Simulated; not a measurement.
# Alloy of MgO and CdO (44 of 64 Mg sites exchanged), 128 atoms

Wanted: the relaxed alloy cell and its gap (PBEsol, HSE06 and r²SCAN).

All numbers are computed with an electronic-structure code (PAW, plane waves).

### Step 1. The system as built

128 atoms (64 O, 44 Cd, 20 Mg); a = 12.849 Å, b = 12.849 Å, c = 12.849 Å, α = 60.00°, β = 60.00°, γ = 60.00°. All atoms were shaken off their sites by about 0.02 Å along each axis; atoms next to an added one may be pushed further to make room.

The runs, in order: (2) PBEsol cell relaxation at the single k point (½, ½, ½), on 1 × NVIDIA GB200 with 8 threads of Arm Neoverse-V2; (3) HSE06 single point at the Γ point alone, on 1 × NVIDIA GB200 with 8 threads of Arm Neoverse-V2; (4) r²SCAN single point at the Γ point alone, on 1 × NVIDIA GB200 with 8 threads of Arm Neoverse-V2.

### Step 2. PBEsol relaxation of the cell and the positions

Contents of in.yaml:

```yaml
crystal:
  lattice:
    - [0.000000, 9.085922, 9.085922]
    - [9.085922, 0.000000, 9.085922]
    - [9.085922, 9.085922, 0.000000]
  atoms:
    - { symbol: O, position: [0.374156, 0.126044, 0.121883] }
    - { symbol: O, position: [0.875027, 0.124737, 0.124856] }
    - { symbol: O, position: [0.121603, 0.376298, 0.375201] }
    - { symbol: O, position: [0.374016, 0.625393, 0.126244] }
    - { symbol: O, position: [0.375119, 0.122932, 0.624933] }
    - { symbol: O, position: [0.625546, 0.373620, 0.374861] }
    - { symbol: O, position: [0.875039, 0.624298, 0.127017] }
    - { symbol: O, position: [0.873373, 0.126665, 0.626471] }
    - { symbol: O, position: [0.127272, 0.875689, 0.371939] }
    - { symbol: O, position: [0.123627, 0.377453, 0.875998] }
    - { symbol: O, position: [0.379971, 0.623779, 0.620835] }
    - { symbol: O, position: [0.621859, 0.875233, 0.375998] }
    - { symbol: O, position: [0.627509, 0.376016, 0.873267] }
    - { symbol: O, position: [0.875350, 0.622831, 0.626627] }
    - { symbol: O, position: [0.128524, 0.872398, 0.872689] }
    - { symbol: O, position: [0.625354, 0.875573, 0.874834] }
    - { symbol: O, position: [0.125716, 0.374578, 0.125220] }
    - { symbol: O, position: [0.374818, 0.123772, 0.374859] }
    - { symbol: O, position: [0.627645, 0.373541, 0.123625] }
    - { symbol: O, position: [0.874883, 0.123084, 0.376709] }
    - { symbol: O, position: [0.128429, 0.875011, 0.121354] }
    - { symbol: O, position: [0.125852, 0.374766, 0.625210] }
    - { symbol: O, position: [0.372785, 0.625192, 0.376462] }
    - { symbol: O, position: [0.625079, 0.875346, 0.123134] }
    - { symbol: O, position: [0.372560, 0.127539, 0.872623] }
    - { symbol: O, position: [0.624136, 0.374138, 0.628540] }
    - { symbol: O, position: [0.876678, 0.624315, 0.374309] }
    - { symbol: O, position: [0.873892, 0.124458, 0.876479] }
    - { symbol: O, position: [0.122613, 0.873643, 0.625119] }
    - { symbol: O, position: [0.373282, 0.624059, 0.878285] }
    - { symbol: O, position: [0.622256, 0.876404, 0.627848] }
    - { symbol: O, position: [0.876612, 0.625556, 0.874095] }
    - { symbol: O, position: [0.125870, 0.126285, 0.373120] }
    - { symbol: O, position: [0.371453, 0.376633, 0.127778] }
    - { symbol: O, position: [0.624579, 0.123353, 0.374767] }
    - { symbol: O, position: [0.872522, 0.376908, 0.127863] }
    - { symbol: O, position: [0.127616, 0.622240, 0.373166] }
    - { symbol: O, position: [0.375151, 0.875179, 0.126253] }
    - { symbol: O, position: [0.125401, 0.128247, 0.871562] }
    - { symbol: O, position: [0.376558, 0.374325, 0.623771] }
    - { symbol: O, position: [0.625058, 0.626416, 0.374674] }
    - { symbol: O, position: [0.875675, 0.870548, 0.127299] }
    - { symbol: O, position: [0.624718, 0.127282, 0.872498] }
    - { symbol: O, position: [0.876047, 0.377775, 0.625058] }
    - { symbol: O, position: [0.124055, 0.625463, 0.875436] }
    - { symbol: O, position: [0.377684, 0.872504, 0.624186] }
    - { symbol: O, position: [0.626435, 0.625313, 0.875775] }
    - { symbol: O, position: [0.876171, 0.871952, 0.626002] }
    - { symbol: O, position: [0.125092, 0.123668, 0.121095] }
    - { symbol: O, position: [0.624548, 0.123481, 0.125658] }
    - { symbol: O, position: [0.124203, 0.626742, 0.125625] }
    - { symbol: O, position: [0.123332, 0.124427, 0.628373] }
    - { symbol: O, position: [0.377183, 0.374939, 0.375075] }
    - { symbol: O, position: [0.628111, 0.624097, 0.121892] }
    - { symbol: O, position: [0.624775, 0.127435, 0.622305] }
    - { symbol: O, position: [0.876456, 0.376572, 0.371373] }
    - { symbol: O, position: [0.125750, 0.628047, 0.624395] }
    - { symbol: O, position: [0.375511, 0.876510, 0.374018] }
    - { symbol: O, position: [0.373836, 0.376216, 0.874849] }
    - { symbol: O, position: [0.624072, 0.621361, 0.625576] }
    - { symbol: O, position: [0.874778, 0.876276, 0.373411] }
    - { symbol: O, position: [0.874588, 0.375777, 0.874734] }
    - { symbol: O, position: [0.375089, 0.871679, 0.877834] }
    - { symbol: O, position: [0.873106, 0.876885, 0.873055] }
    - { symbol: Cd, position: [0.002075, 0.999695, 0.995867] }
    - { symbol: Cd, position: [0.503101, 0.999257, 0.997022] }
    - { symbol: Cd, position: [0.999479, 0.001483, 0.501439] }
    - { symbol: Cd, position: [0.252585, 0.250002, 0.247389] }
    - { symbol: Cd, position: [0.499710, 0.999936, 0.499561] }
    - { symbol: Cd, position: [0.747602, 0.248786, 0.252614] }
    - { symbol: Cd, position: [0.000632, 0.498473, 0.504304] }
    - { symbol: Cd, position: [0.249805, 0.750713, 0.250096] }
    - { symbol: Cd, position: [0.248015, 0.247684, 0.751997] }
    - { symbol: Cd, position: [0.503030, 0.501836, 0.499409] }
    - { symbol: Cd, position: [0.749036, 0.748019, 0.249709] }
    - { symbol: Cd, position: [0.750120, 0.252089, 0.749688] }
    - { symbol: Cd, position: [0.249282, 0.750762, 0.750375] }
    - { symbol: Cd, position: [0.250993, 0.248827, 0.996474] }
    - { symbol: Cd, position: [0.746084, 0.250745, 0.000597] }
    - { symbol: Cd, position: [0.253239, 0.748521, 0.995419] }
    - { symbol: Cd, position: [0.000775, 0.001250, 0.748836] }
    - { symbol: Cd, position: [0.249157, 0.249948, 0.497303] }
    - { symbol: Cd, position: [0.500225, 0.501158, 0.248615] }
    - { symbol: Cd, position: [0.752668, 0.747314, 0.001327] }
    - { symbol: Cd, position: [0.497252, 0.004467, 0.746156] }
    - { symbol: Cd, position: [0.751086, 0.248894, 0.500386] }
    - { symbol: Cd, position: [0.000079, 0.497702, 0.747565] }
    - { symbol: Cd, position: [0.253876, 0.750853, 0.496673] }
    - { symbol: Cd, position: [0.500191, 0.498447, 0.750701] }
    - { symbol: Cd, position: [0.751580, 0.749470, 0.500281] }
    - { symbol: Cd, position: [0.005875, 0.249810, 0.998278] }
    - { symbol: Cd, position: [0.248919, 0.998590, 0.253240] }
    - { symbol: Cd, position: [0.752092, 0.000408, 0.249320] }
    - { symbol: Cd, position: [0.001317, 0.247514, 0.499982] }
    - { symbol: Cd, position: [0.247272, 0.500857, 0.247233] }
    - { symbol: Cd, position: [0.498981, 0.749752, 0.000007] }
    - { symbol: Cd, position: [0.497485, 0.251455, 0.499384] }
    - { symbol: Cd, position: [0.252225, 0.499722, 0.748700] }
    - { symbol: Cd, position: [0.499180, 0.750299, 0.497059] }
    - { symbol: Cd, position: [0.749132, 0.499020, 0.751994] }
    - { symbol: Cd, position: [0.751775, 0.998297, 0.999572] }
    - { symbol: Cd, position: [0.249500, 0.000131, 0.504097] }
    - { symbol: Cd, position: [0.750366, 0.500607, 0.997793] }
    - { symbol: Cd, position: [0.001089, 0.247782, 0.750571] }
    - { symbol: Cd, position: [0.249650, 0.500561, 0.500737] }
    - { symbol: Cd, position: [0.497088, 0.247798, 0.750997] }
    - { symbol: Cd, position: [0.749448, 0.497760, 0.502296] }
    - { symbol: Cd, position: [0.999519, 0.750541, 0.751514] }
    - { symbol: Mg, position: [0.000908, 0.497882, 0.000836] }
    - { symbol: Mg, position: [0.502331, 0.498882, 0.999827] }
    - { symbol: Mg, position: [0.750210, 0.752492, 0.748782] }
    - { symbol: Mg, position: [0.000791, 0.002608, 0.246152] }
    - { symbol: Mg, position: [0.497871, 0.001108, 0.251670] }
    - { symbol: Mg, position: [0.004887, 0.498636, 0.248969] }
    - { symbol: Mg, position: [0.500724, 0.252861, 0.996485] }
    - { symbol: Mg, position: [0.997488, 0.749647, 0.004150] }
    - { symbol: Mg, position: [0.248685, 0.999717, 0.749873] }
    - { symbol: Mg, position: [0.749750, 0.500679, 0.248640] }
    - { symbol: Mg, position: [0.748373, 0.000557, 0.751441] }
    - { symbol: Mg, position: [0.000090, 0.750926, 0.500883] }
    - { symbol: Mg, position: [0.249674, 0.999702, 0.002098] }
    - { symbol: Mg, position: [0.001292, 0.253735, 0.246847] }
    - { symbol: Mg, position: [0.249092, 0.499557, 0.003115] }
    - { symbol: Mg, position: [0.499243, 0.247656, 0.251461] }
    - { symbol: Mg, position: [0.748633, 0.003152, 0.498452] }
    - { symbol: Mg, position: [0.999576, 0.748163, 0.252268] }
    - { symbol: Mg, position: [0.499434, 0.745384, 0.255085] }
    - { symbol: Mg, position: [0.500003, 0.746767, 0.752495] }
kpoints:
  mp_grid: { grid: [1, 1, 1], shift: [0.5, 0.5, 0.5] }
hamiltonian:
  xc: pbesol
scf:
  occupations: { method: fermi_dirac, width: 0.01 }
relax:
  f_tol: 0.03
  max_steps: 80
  escape_saddle: false
  adjacent_minimum: "off"
  cell: { fix: [shape] }
output:
  forces: true
  eigenvalues: true
  populations: true
```

On the command line:

```console
$ dft run in.yaml --threads 8 --pin off --max-ram 118750MiB --runs-dir r --events-out ev --progress --plain --backend cuda --devices 0, --max-vram 170GiB
```

From the report of the run (the log itself wasn't saved):

```csv
item,value
plane waves,29795
k points,1
bands,879
electrons,1464
SCF iterations of the last step,8
free energy (eV),-434267.6818
E at zero smearing (eV),-434267.6818
Fermi energy (eV),12.297
largest force (eV/Å),0.004 on atom 51
pressure (GPa),0.00
```

Run time: 9.9 s. Hardware: 1 × NVIDIA GB200 with 8 threads of Arm Neoverse-V2, shared host; peak host memory 2.2 GiB.

Recorded steps of the relaxation (solves on a freshly chosen basis count as rows, and their energies jump a little):

```csv
accepted step,energy change (eV),largest force component (eV/Å),SCF cycles,pressure (GPa)
1,0.000,1.556,8,5.26
2,-5.831,0.549,7,-2.06
3,-7.069,0.137,6,-0.23
4,-7.112,0.040,6,0.02
5,-7.114,0.018,6,0.00
6,-7.205,0.018,6,0.08
7,-7.203,0.003,6,0.00
8,-7.203,0.003,8,0.00
```

Largest shifts, less the median shift:

```csv
atom,shift (Å),dx,dy,dz
O46,0.234,0.166,0.165,-0.009
O39,0.229,-0.135,0.178,-0.050
O37,0.215,0.141,-0.162,0.012
O14,0.215,0.147,-0.030,0.154
O13,0.215,0.122,0.006,-0.176
O16,0.212,-0.157,0.023,0.141
O45,0.212,0.111,0.145,-0.108
O19,0.209,0.013,-0.153,-0.143
```

|  | before | after | change |
| --- | --- | --- | --- |
| a (Å) | 12.849 | 12.918 | +0.53 % |
| b (Å) | 12.849 | 12.918 | +0.53 % |
| c (Å) | 12.849 | 12.918 | +0.53 % |
| volume (Å³/atom) | 11.720 | 11.909 | +1.61 % |

Bond lengths by pair after relaxation (within a distance cut, which drops stretched bonds):

```csv
pair,count,mean (Å),spread (Å),least,most
Cd–O,264,2.326,0.050,2.247,2.478
Mg–O,120,2.199,0.073,2.108,2.461
```

Top filled level 11.517 eV, lowest empty level 13.080 eV: 1.56 eV apart at the single k point (½, ½, ½).

### Step 3. Single point with HSE06

Contents of in.yaml:

```yaml
crystal:
  lattice:
    - [0.000000, 9.134503, 9.134503]
    - [9.134503, 0.000000, 9.134503]
    - [9.134503, 9.134503, 0.000000]
  atoms:
    - { symbol: O, position: [0.388708, 0.126509, 0.123700] }
    - { symbol: O, position: [0.880974, 0.118265, 0.132123] }
    - { symbol: O, position: [0.115534, 0.381918, 0.368780] }
    - { symbol: O, position: [0.383293, 0.616145, 0.117278] }
    - { symbol: O, position: [0.368228, 0.118827, 0.631331] }
    - { symbol: O, position: [0.635379, 0.382398, 0.364942] }
    - { symbol: O, position: [0.888062, 0.613961, 0.123211] }
    - { symbol: O, position: [0.867722, 0.115052, 0.633668] }
    - { symbol: O, position: [0.110696, 0.875146, 0.375046] }
    - { symbol: O, position: [0.116480, 0.385143, 0.884243] }
    - { symbol: O, position: [0.372726, 0.625636, 0.625240] }
    - { symbol: O, position: [0.619407, 0.882458, 0.365149] }
    - { symbol: O, position: [0.611498, 0.372535, 0.890100] }
    - { symbol: O, position: [0.874106, 0.640728, 0.624773] }
    - { symbol: O, position: [0.123316, 0.869879, 0.878277] }
    - { symbol: O, position: [0.642950, 0.873251, 0.859971] }
    - { symbol: O, position: [0.114904, 0.385167, 0.125549] }
    - { symbol: O, position: [0.387272, 0.125106, 0.361311] }
    - { symbol: O, position: [0.610788, 0.374570, 0.123981] }
    - { symbol: O, position: [0.882049, 0.121075, 0.365106] }
    - { symbol: O, position: [0.119373, 0.880362, 0.132370] }
    - { symbol: O, position: [0.125894, 0.376282, 0.623056] }
    - { symbol: O, position: [0.382760, 0.635583, 0.364066] }
    - { symbol: O, position: [0.611397, 0.876345, 0.137486] }
    - { symbol: O, position: [0.364255, 0.117545, 0.886226] }
    - { symbol: O, position: [0.625857, 0.376180, 0.623388] }
    - { symbol: O, position: [0.887332, 0.627066, 0.361409] }
    - { symbol: O, position: [0.872581, 0.124458, 0.879089] }
    - { symbol: O, position: [0.129751, 0.874784, 0.621247] }
    - { symbol: O, position: [0.380173, 0.616894, 0.885173] }
    - { symbol: O, position: [0.632085, 0.867520, 0.630547] }
    - { symbol: O, position: [0.872299, 0.625554, 0.875638] }
    - { symbol: O, position: [0.115793, 0.134335, 0.366112] }
    - { symbol: O, position: [0.381985, 0.377045, 0.114762] }
    - { symbol: O, position: [0.630983, 0.120156, 0.378614] }
    - { symbol: O, position: [0.881736, 0.383830, 0.129520] }
    - { symbol: O, position: [0.111677, 0.639267, 0.371584] }
    - { symbol: O, position: [0.374396, 0.875672, 0.119710] }
    - { symbol: O, position: [0.139802, 0.108195, 0.876856] }
    - { symbol: O, position: [0.375007, 0.374178, 0.625413] }
    - { symbol: O, position: [0.628608, 0.624537, 0.360454] }
    - { symbol: O, position: [0.891159, 0.858493, 0.125590] }
    - { symbol: O, position: [0.627663, 0.119904, 0.871051] }
    - { symbol: O, position: [0.873047, 0.375575, 0.625467] }
    - { symbol: O, position: [0.120012, 0.617475, 0.895544] }
    - { symbol: O, position: [0.377135, 0.871868, 0.642956] }
    - { symbol: O, position: [0.618314, 0.632474, 0.868652] }
    - { symbol: O, position: [0.863183, 0.875541, 0.623313] }
    - { symbol: O, position: [0.118877, 0.117684, 0.131664] }
    - { symbol: O, position: [0.606775, 0.130106, 0.130793] }
    - { symbol: O, position: [0.115760, 0.621723, 0.124295] }
    - { symbol: O, position: [0.134918, 0.114795, 0.631534] }
    - { symbol: O, position: [0.381792, 0.366444, 0.367291] }
    - { symbol: O, position: [0.627617, 0.627083, 0.136249] }
    - { symbol: O, position: [0.639476, 0.112363, 0.621275] }
    - { symbol: O, position: [0.881024, 0.382713, 0.355810] }
    - { symbol: O, position: [0.118761, 0.635300, 0.612863] }
    - { symbol: O, position: [0.387087, 0.878230, 0.360463] }
    - { symbol: O, position: [0.372676, 0.373323, 0.892456] }
    - { symbol: O, position: [0.619126, 0.634364, 0.628406] }
    - { symbol: O, position: [0.884288, 0.877438, 0.374680] }
    - { symbol: O, position: [0.873871, 0.372947, 0.878404] }
    - { symbol: O, position: [0.368133, 0.878549, 0.872445] }
    - { symbol: O, position: [0.878152, 0.870489, 0.879973] }
    - { symbol: Cd, position: [0.002397, 0.996626, 0.001520] }
    - { symbol: Cd, position: [0.501757, 0.997994, 0.999025] }
    - { symbol: Cd, position: [0.996734, 0.998092, 0.499561] }
    - { symbol: Cd, position: [0.249096, 0.254169, 0.245346] }
    - { symbol: Cd, position: [0.502795, 0.997517, 0.501880] }
    - { symbol: Cd, position: [0.751335, 0.252867, 0.246521] }
    - { symbol: Cd, position: [0.996865, 0.504998, 0.500171] }
    - { symbol: Cd, position: [0.250028, 0.750277, 0.247226] }
    - { symbol: Cd, position: [0.247246, 0.249282, 0.753843] }
    - { symbol: Cd, position: [0.502084, 0.501244, 0.496534] }
    - { symbol: Cd, position: [0.753865, 0.747696, 0.245180] }
    - { symbol: Cd, position: [0.745658, 0.250131, 0.754439] }
    - { symbol: Cd, position: [0.251229, 0.745498, 0.756696] }
    - { symbol: Cd, position: [0.247012, 0.248271, 0.008367] }
    - { symbol: Cd, position: [0.746096, 0.246624, 0.005735] }
    - { symbol: Cd, position: [0.246854, 0.748667, 0.003664] }
    - { symbol: Cd, position: [0.000598, 0.997306, 0.751831] }
    - { symbol: Cd, position: [0.251012, 0.248309, 0.496055] }
    - { symbol: Cd, position: [0.502278, 0.500214, 0.247497] }
    - { symbol: Cd, position: [0.752322, 0.749246, 0.002259] }
    - { symbol: Cd, position: [0.501006, 0.997691, 0.750442] }
    - { symbol: Cd, position: [0.755434, 0.248822, 0.494295] }
    - { symbol: Cd, position: [0.998423, 0.503559, 0.749780] }
    - { symbol: Cd, position: [0.249203, 0.755299, 0.492960] }
    - { symbol: Cd, position: [0.498835, 0.499623, 0.753888] }
    - { symbol: Cd, position: [0.752801, 0.754069, 0.494751] }
    - { symbol: Cd, position: [0.000780, 0.249697, 0.003025] }
    - { symbol: Cd, position: [0.249666, 0.000323, 0.248169] }
    - { symbol: Cd, position: [0.752096, 0.998076, 0.249128] }
    - { symbol: Cd, position: [0.996953, 0.249128, 0.499628] }
    - { symbol: Cd, position: [0.246746, 0.501910, 0.246244] }
    - { symbol: Cd, position: [0.503388, 0.751289, 0.996014] }
    - { symbol: Cd, position: [0.503670, 0.245800, 0.500286] }
    - { symbol: Cd, position: [0.246146, 0.502585, 0.755194] }
    - { symbol: Cd, position: [0.499888, 0.752071, 0.498807] }
    - { symbol: Cd, position: [0.747226, 0.502687, 0.751728] }
    - { symbol: Cd, position: [0.746756, 0.997227, 0.005703] }
    - { symbol: Cd, position: [0.256636, 0.999529, 0.496425] }
    - { symbol: Cd, position: [0.746289, 0.502001, 0.003725] }
    - { symbol: Cd, position: [0.003771, 0.245325, 0.752924] }
    - { symbol: Cd, position: [0.250587, 0.504379, 0.492553] }
    - { symbol: Cd, position: [0.498181, 0.247468, 0.754029] }
    - { symbol: Cd, position: [0.751704, 0.504455, 0.492404] }
    - { symbol: Cd, position: [0.998404, 0.749906, 0.750209] }
    - { symbol: Mg, position: [0.000310, 0.500136, 0.006308] }
    - { symbol: Mg, position: [0.495808, 0.497937, 0.000683] }
    - { symbol: Mg, position: [0.751393, 0.754379, 0.744760] }
    - { symbol: Mg, position: [0.999676, 0.998422, 0.252556] }
    - { symbol: Mg, position: [0.500000, 0.003416, 0.246255] }
    - { symbol: Mg, position: [0.000631, 0.501151, 0.244414] }
    - { symbol: Mg, position: [0.494482, 0.253697, 0.005772] }
    - { symbol: Mg, position: [0.002635, 0.742722, 0.003966] }
    - { symbol: Mg, position: [0.254410, 0.995547, 0.753097] }
    - { symbol: Mg, position: [0.756494, 0.501459, 0.245596] }
    - { symbol: Mg, position: [0.749873, 0.997695, 0.745684] }
    - { symbol: Mg, position: [0.994906, 0.756328, 0.497843] }
    - { symbol: Mg, position: [0.248191, 0.996527, 0.001725] }
    - { symbol: Mg, position: [0.997409, 0.254441, 0.248042] }
    - { symbol: Mg, position: [0.247506, 0.498921, 0.004805] }
    - { symbol: Mg, position: [0.496200, 0.252165, 0.243975] }
    - { symbol: Mg, position: [0.754162, 0.997044, 0.498397] }
    - { symbol: Mg, position: [0.000636, 0.750834, 0.249268] }
    - { symbol: Mg, position: [0.504947, 0.749978, 0.248223] }
    - { symbol: Mg, position: [0.499454, 0.751054, 0.753407] }
kpoints:
  mp_grid: { grid: [1, 1, 1] }
hamiltonian:
  xc: hse06
scf:
  occupations: { method: fermi_dirac, width: 0.01 }
output:
  forces: true
  eigenvalues: true
  populations: true
  eigenstates: { kpoints: [[0, 0, 0]], e_range: [-6.0, 6.0], localisation: true }
```

On the command line:

```console
$ dft run in.yaml --threads 8 --pin off --max-ram 118750MiB --runs-dir r --events-out ev --progress --plain --backend cuda --devices 0, --max-vram 170GiB
```

The log of this run was not kept. Its report gave:

```csv
item,value
plane waves,29795
k points,1
bands,879
electrons,1464
SCF iterations,21
outer exchange loops,3
free energy (eV),-438171.9399
E at zero smearing (eV),-438171.9399
Fermi energy (eV),11.675
largest force (eV/Å),0.175 on atom 115
```

It took 70 s on 1 × NVIDIA GB200 with 8 threads of Arm Neoverse-V2, shared host; peak host memory 6.8 GiB.

The semilocal start had a very small gap; under exact exchange a lower state may exist.

Spacing of the frontier levels at the Γ point alone: 1.60 eV (10.873 to 12.477 eV).

Frontier states and how far they spread:

```csv
level (eV),spin,filling,atoms sharing it,main element,its share,largest atom
-0.28,both,2.00,31.1,O,0.81,–
-0.26,both,2.00,24.9,O,0.81,O31 (0.13)
-0.25,both,2.00,28.6,O,0.80,–
-0.19,both,2.00,27.2,O,0.80,–
-0.14,both,2.00,23.5,O,0.80,–
-0.09,both,2.00,22.4,O,0.80,–
0.00,both,2.00,22.1,O,0.79,–
1.60,both,0.00,119.8,O,0.48,–
```

The largest force by HSE06 is 0.18 eV/Å, on Mg115: the geometry is not this level's minimum.

(Part 1 of 2 ends here.)
